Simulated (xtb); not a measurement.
# CH3AlClFSi (SMILES [F][Al]1[CH2][SiH]1Cl): GFN2-xTB

Wanted: a geometry optimisation of CH3AlClFSi. 

Program for the calculation: xtb 6.7.1.

6 further runs of the same task are left out: 6 set aside as unsound or not needed.

**1. The structure to begin with**

CH3AlClFSi: 8 atoms, total charge 0, spin state singlet. SMILES: `[F][Al]1[CH2][SiH]1Cl`. All atoms were displaced at random from a relaxed shape. The run starts from this shape.

Bond lengths: F1–Al2 1.636 Å, Al2–C3 2.077 Å, Al2–Si4 2.437 Å, C3–Si4 1.952 Å, Si4–Cl5 2.038 Å, C3–H6 1.152 Å, C3–H7 1.031 Å, Si4–H8 1.477 Å. Some angles: F1–Al2–C3 153.2°, F1–Al2–Si4 154.8°, C3–Al2–Si4 50.5°, Al2–C3–Si4 74.4°, Al2–Si4–C3 55.2°, Al2–Si4–Cl5 107.9°, C3–Si4–Cl5 105.7°, Al2–C3–H6 109.4°, Al2–C3–H7 133.0°, Si4–C3–H6 113.9°.

**2. A structure relaxation at GFN2-xTB**

File input.xyz:

```xyz
8

F     -1.33814000    -2.12612000     2.06365000
Al    -0.55754000    -1.16208000     0.99622000
C      0.68350000     0.42692000     0.49696000
Si    -0.23455000    -0.06281000    -1.15459000
Cl    -1.72218000     1.31091000    -1.38566000
H      1.78237000     0.08286000     0.54022000
H      0.79360000     1.37945000     0.87513000
H      0.50527000     0.00847000    -2.43087000
```

Command:

```sh
xtb input.xyz --gfn 2 -o vtight > input.out 2> xtb.err
```

The program printed:

```text
* xtb version 6.7.1
   ID    Z sym.   atoms
    1    9 F      1
    2   13 Al     2
    3    6 C      3
    4   14 Si     4
    5   17 Cl     5
    6    1 H      6-8

           -------------------------------------------------
          |                Calculation Setup                |
           -------------------------------------------------

          program call               : xtb input.xyz --gfn 2 -o vtight
          coordinate file            : input.xyz
          omp threads                :                     1

           -------------------------------------------------
          |                 G F N 2 - x T B                 |
           -------------------------------------------------

      * Hamiltonian:
        H0-scaling (s, p, d)           1.850000    2.230000    2.230000
        zeta-weighting                 0.500000
      * Dispersion:
        s8                             2.700000
        a1                             0.520000
        a2                             5.000000
        s9                             5.000000
      * Repulsion:
        kExp                           1.500000    1.000000
        rExp                           1.000000
      * Coulomb:
        alpha                          2.000000
        third order                    shell-resolved
        anisotropic                    true
        a3                             3.000000
        a5                             4.000000
        cn-shift                       1.200000
        cn-exp                         4.000000
        max-rad                        5.000000

          ...................................................
          :                      SETUP                      :
          :.................................................:
          :  # basis functions                  41          :
          :  # atomic orbitals                  38          :
          :  # shells                           16          :
          :  # electrons                        28          :
          :  max. iterations                   250          :
          :  Hamiltonian                  GFN2-xTB          :
          :  restarted?                      false          :
          :  GBSA solvation                  false          :
          :  PC potential                    false          :
          :  electronic temp.          300.0000000     K    :
          :  accuracy                    1.0000000          :
          :  -> integral cutoff          0.2500000E+02      :
          :  -> integral neglect         0.1000000E-07      :
          :  -> SCF convergence          0.1000000E-05 Eh   :
          :  -> wf. convergence          0.1000000E-03 e    :
          :  Broyden damping             0.4000000          :
          :  net charge                          0          :
          :  unpaired electrons                  0          :
          ...................................................

 iter      E             dE          RMSdq      gap      omega  full diag
   1    -15.7896111 -0.157896E+02  0.195E+01    1.97       0.0  T
   2    -15.7994791 -0.986796E-02  0.993E+00    1.69       1.0  T
   3    -15.5917712  0.207708E+00  0.716E+00    2.08       1.0  T
[... 14 lines of this table left out ...]
  18    -15.8887575 -0.154103E-08  0.294E-04    1.58     120.4  T

   *** convergence criteria satisfied after 18 iterations ***

         #    Occupation            Energy/Eh            Energy/eV
      -------------------------------------------------------------
         1        2.0000           -1.0458103             -28.4579
       ...           ...                  ...                  ...
         8        2.0000           -0.4588168             -12.4850
         9        2.0000           -0.4550621             -12.3829
        10        2.0000           -0.4394035             -11.9568
[... 8 lines of this table left out ...]
        19                         -0.1602043              -4.3594
       ...                                ...                  ...
        38                          1.4981230              40.7660
      -------------------------------------------------------------
                  HL-Gap            0.0581515 Eh            1.5824 eV
             Fermi-level           -0.3103589 Eh           -8.4453 eV

 SCC (total)                   0 d,  0 h,  0 min,  0.017 sec
 SCC setup                      ...        0 min,  0.000 sec (  0.732%)
 Dispersion                     ...        0 min,  0.000 sec (  0.292%)
 classical contributions        ...        0 min,  0.000 sec (  0.103%)
 integral evaluation            ...        0 min,  0.002 sec ( 12.885%)
 iterations                     ...        0 min,  0.010 sec ( 61.573%)
 molecular gradient             ...        0 min,  0.004 sec ( 23.329%)
 printout                       ...        0 min,  0.000 sec (  1.001%)

[... 3 lines left out ...]
         :: total energy             -15.802718983831 Eh    ::
[... 39 lines left out ...]
          :   energy convergence         0.1000000E-06 Eh   :
          :   grad. convergence          0.2000000E-03 Eh/α :
[... 26 lines left out ...]
 * total energy  :   -15.8027190 Eh     change       -0.1182858E-09 Eh
[... 16 lines left out ...]
 * total energy  :   -15.8098820 Eh     change       -0.7163039E-02 Eh
[... 16 lines left out ...]
 * total energy  :   -15.8103371 Eh     change       -0.4550870E-03 Eh
[... 16 lines left out ...]
 * total energy  :   -15.8114485 Eh     change       -0.1111416E-02 Eh
[... 16 lines left out ...]
 * total energy  :   -15.8115250 Eh     change       -0.7643628E-04 Eh
[... 16 lines left out ...]
 * total energy  :   -15.8115729 Eh     change       -0.4789001E-04 Eh
[... 16 lines left out ...]
 * total energy  :   -15.8115907 Eh     change       -0.1788493E-04 Eh
[... 16 lines left out ...]
 * total energy  :   -15.8115973 Eh     change       -0.6545783E-05 Eh
[... 16 lines left out ...]
 * total energy  :   -15.8116002 Eh     change       -0.2958561E-05 Eh
[... 18 lines left out ...]
 * total energy  :   -15.8116011 Eh     change       -0.8855493E-06 Eh
[... 18 lines left out ...]
 * total energy  :   -15.8116014 Eh     change       -0.2944550E-06 Eh
[... 18 lines left out ...]
 * total energy  :   -15.8116016 Eh     change       -0.1963282E-06 Eh
[... 16 lines left out ...]
 * total energy  :   -15.8116018 Eh     change       -0.1919419E-06 Eh
[... 17 lines left out ...]
 * total energy  :   -15.8116019 Eh     change       -0.1293660E-06 Eh
[... 18 lines left out ...]
 * total energy  :   -15.8116020 Eh     change       -0.8734002E-07 Eh
[... 4 lines left out ...]
   *** GEOMETRY OPTIMIZATION CONVERGED AFTER 15 ITERATIONS ***
[... 2 lines left out ...]
 total energy gain   :        -0.0088830 Eh       -5.5742 kcal/mol
[... 15 lines left out ...]
 final structure:
[... 37 lines left out ...]
          |                Final Singlepoint                |
[... 18 lines left out ...]
          :  -> SCF convergence          0.1000000E-05 Eh   :
          :  -> wf. convergence          0.1000000E-03 e    :
[... 10 lines left out ...]
   *** convergence criteria satisfied after 3 iterations ***
[... 16 lines left out ...]
 SCC (total)                   0 d,  0 h,  0 min,  0.008 sec
 SCC setup                      ...        0 min,  0.000 sec (  1.083%)
 Dispersion                     ...        0 min,  0.000 sec (  0.458%)
 classical contributions        ...        0 min,  0.000 sec (  0.160%)
 integral evaluation            ...        0 min,  0.002 sec ( 25.278%)
 iterations                     ...        0 min,  0.002 sec ( 22.986%)
 molecular gradient             ...        0 min,  0.004 sec ( 47.816%)
 printout                       ...        0 min,  0.000 sec (  2.066%)

         :::::::::::::::::::::::::::::::::::::::::::::::::::::
         ::                     SUMMARY                     ::
         :::::::::::::::::::::::::::::::::::::::::::::::::::::
         :: total energy             -15.811602027291 Eh    ::
         :: gradient norm              0.000043589700 Eh/a0 ::
         :: HOMO-LUMO gap              1.822598411520 eV    ::
         ::.................................................::
         :: SCC energy               -15.892936263407 Eh    ::
         :: -> isotropic ES            0.043706650535 Eh    ::
         :: -> anisotropic ES         -0.001677262219 Eh    ::
         :: -> anisotropic XC         -0.007269818356 Eh    ::
         :: -> dispersion             -0.005059308062 Eh    ::
         :: repulsion energy           0.081334236115 Eh    ::
         :: add. restraining           0.000000000000 Eh    ::
         :: total charge               0.000000000000 e     ::
         :::::::::::::::::::::::::::::::::::::::::::::::::::::

           -------------------------------------------------
          |                Property Printout                |
           -------------------------------------------------

    * Orbital Energies and Occupations

         #    Occupation            Energy/Eh            Energy/eV
      -------------------------------------------------------------
         1        2.0000           -1.0465901             -28.4792
         2        2.0000           -0.8197515             -22.3066
         3        2.0000           -0.6941366             -18.8884
[... 21 lines of this table left out ...]
        25                          0.0180458               0.4911
       ...                                ...                  ...
        38                          1.6159290              43.9717
      -------------------------------------------------------------
                  HL-Gap            0.0669793 Eh            1.8226 eV
             Fermi-level           -0.3125512 Eh           -8.5050 eV

     #   Z          covCN         q      C6AA      α(0)
     1   9 F        0.672    -0.208    11.337     3.975
     2  13 Al       2.418     0.329    99.677    20.754
     3   6 C        3.523    -0.258    27.344     7.702
[... 4 lines of this table left out ...]
     8   1 H        0.914    -0.047     4.030     3.140

 Mol. C6AA /au·bohr⁶  :       1914.482454
 Mol. C8AA /au·bohr⁸  :      94402.767949
 Mol. α(0) /au        :         76.361867

Wiberg/Mayer (AO) data.
largest (>0.10) Wiberg bond orders for each atom

 ---------------------------------------------------------------------------
     #   Z sym  total        # sym  WBO       # sym  WBO       # sym  WBO
 ---------------------------------------------------------------------------
     1   9 F    1.390 --     2 Al   1.303
     2  13 Al   3.425 --     1 F    1.303     3 C    1.070     4 Si   0.863
     3   6 C    3.911 --     2 Al   1.070     7 H    0.947     6 H    0.938
                             4 Si   0.833
     4  14 Si   3.592 --     5 Cl   0.989     2 Al   0.863     8 H    0.854
                             3 C    0.833
     5  17 Cl   1.101 --     4 Si   0.989
     6   1 H    0.999 --     3 C    0.938
     7   1 H    0.999 --     3 C    0.947
     8   1 H    0.995 --     4 Si   0.854
 ---------------------------------------------------------------------------

Topologies differ in total number of bonds
Writing topology from bond orders to xtbtopo.mol

molecular dipole:
                 x           y           z       tot (Debye)
 q only:        0.825      -0.872      -0.296
   full:        0.886      -0.331      -0.286       2.510
molecular quadrupole (traceless):
                xx          xy          yy          xz          yz          zz
 q only:       -1.079       1.821       0.320      -1.314       6.315       0.759
  q+dip:       -0.742       2.181       0.007      -1.826       4.356       0.734
   full:        1.368      -2.038       0.505      -0.143       6.208      -1.873

           -------------------------------------------------
          |                Geometry Summary                 |
           -------------------------------------------------

      molecular mass/u    :      124.5529361
   center of mass at/Å    :       -0.7667649      -0.1670096      -0.0814297
  moments of inertia/u·Å² :        0.1098623E+03   0.4032182E+03   0.4565243E+03
rotational constants/cm⁻¹ :        0.1534433E+00   0.4180771E-01   0.3692604E-01

 * 5 selected distances

     #   Z          #   Z                                           value/Å
     1   9 F        2  13 Al                                      1.6610257
     4  14 Si       5  17 Cl                                      2.0515100 (max)
     3   6 C        6   1 H                                       1.0943681
     3   6 C        7   1 H                                       1.0911491 (min)
     4  14 Si       8   1 H                                       1.4790384

 * 4 distinct bonds (by element types)

   Z      Z             #   av. dist./Å        max./Å        min./Å
   1 H    6 C           2     1.0927586     1.0943681     1.0911491
   9 F   13 Al          1     1.6610257     1.6610257     1.6610257
   1 H   14 Si          1     1.4790384     1.4790384     1.4790384
  14 Si  17 Cl          1     2.0515100     2.0515100     2.0515100

optimized geometry written to: xtbopt.xyz

           -------------------------------------------------
          | TOTAL ENERGY              -15.811602027291 Eh   |
          | GRADIENT NORM               0.000043589700 Eh/α |
          | HOMO-LUMO GAP               1.822598411520 eV   |
           -------------------------------------------------

------------------------------------------------------------------------
------------------------------------------------------------------------
 total:
 * wall-time:     0 d,  0 h,  0 min,  0.214 sec
 *  cpu-time:     0 d,  0 h,  0 min,  0.213 sec
 * ratio c/w:     0.998 speedup
 SCF:
 * wall-time:     0 d,  0 h,  0 min,  0.017 sec
 *  cpu-time:     0 d,  0 h,  0 min,  0.017 sec
 * ratio c/w:     0.994 speedup
 ANC optimizer:
 * wall-time:     0 d,  0 h,  0 min,  0.179 sec
 *  cpu-time:     0 d,  0 h,  0 min,  0.179 sec
 * ratio c/w:     0.998 speedup
```

Standard error:

```text
normal termination of xtb
```

It also wrote xtbopt.xyz:

```text
8
 energy: -15.811602027291 gnorm: 0.000043589700 xtb: 6.7.1
F           -1.35055727599058       -2.08736997541047        2.06141594577909
Al          -0.52908784665130       -1.13888817862916        0.97303353482291
C            0.72747174330255        0.36133016430415        0.56522812430373
Si          -0.23806617662927       -0.09936435847864       -1.15751577870807
Cl          -1.71092922799637        1.31196623475154       -1.37549054383857
H            1.77716424093216        0.05727453248131        0.50746019068148
H            0.72845033786794        1.41355522457957        0.85406666699136
H            0.50788420516486        0.03909635640171       -2.42713814003195
```

It took 0.26 s on 1 thread of Intel Xeon at 2.70GHz, shared host.

Step by step:

```csv
step,energy from the first frame kept (eV)
0,0.0000
1,-0.1949
2,-0.2073
3,-0.2375
4,-0.2396
5,-0.2409
6,-0.2414
7,-0.2416
8,-0.2417
9,-0.2417
10,-0.2417
11,-0.2417
12,-0.2417
13,-0.2417
14,-0.2417
```

After the run. Bond lengths: F1–Al2 1.661 Å, Al2–C3 1.999 Å, Al2–Si4 2.388 Å, Si4–Cl5 2.052 Å, C3–H6 1.094 Å, C3–H7 1.091 Å, Si4–H8 1.479 Å. Angles: F1–Al2–C3 150.8°, F1–Al2–Si4 153.3°, C3–Al2–Si4 54.2°, Al2–Si4–Cl5 107.9°, Al2–C3–H6 113.9°, Al2–C3–H7 132.1°, Al2–Si4–H8 150.2°, Cl5–Si4–H8 101.9°, H6–C3–H7 106.3°. A long bond or contact: C3–Si4 2.028 Å.

**3. Outcome**

At GFN2-xTB:

| quantity | value |
| --- | --- |
| total energy at the end | -15.81160 Eh |
| dipole moment | 2.51 D |
| HOMO energy | -9.42 eV |
| LUMO energy | -7.59 eV |
| HOMO–LUMO gap | 1.82 eV |
| dispersion energy | -13.28 kJ/mol |
| mean polarisability (D4 model) | 76.4 bohr³ |

What this shows: At the final geometry: Bond lengths: F1–Al2 1.661 Å, Al2–C3 1.999 Å, Al2–Si4 2.388 Å, Si4–Cl5 2.052 Å, C3–H6 1.094 Å, C3–H7 1.091 Å, Si4–H8 1.479 Å. Angles: F1–Al2–C3 150.8°, F1–Al2–Si4 153.3°, C3–Al2–Si4 54.2°, Al2–Si4–Cl5 107.9°, Al2–C3–H6 113.9°, Al2–C3–H7 132.1°, Al2–Si4–H8 150.2°, Cl5–Si4–H8 101.9°, H6–C3–H7 106.3°. A long bond or contact: C3–Si4 2.028 Å. The optimisation took 15 steps and changed the energy by -0.242 eV. Mulliken charges run from -0.33 on Cl5 to +0.45 on Si4.
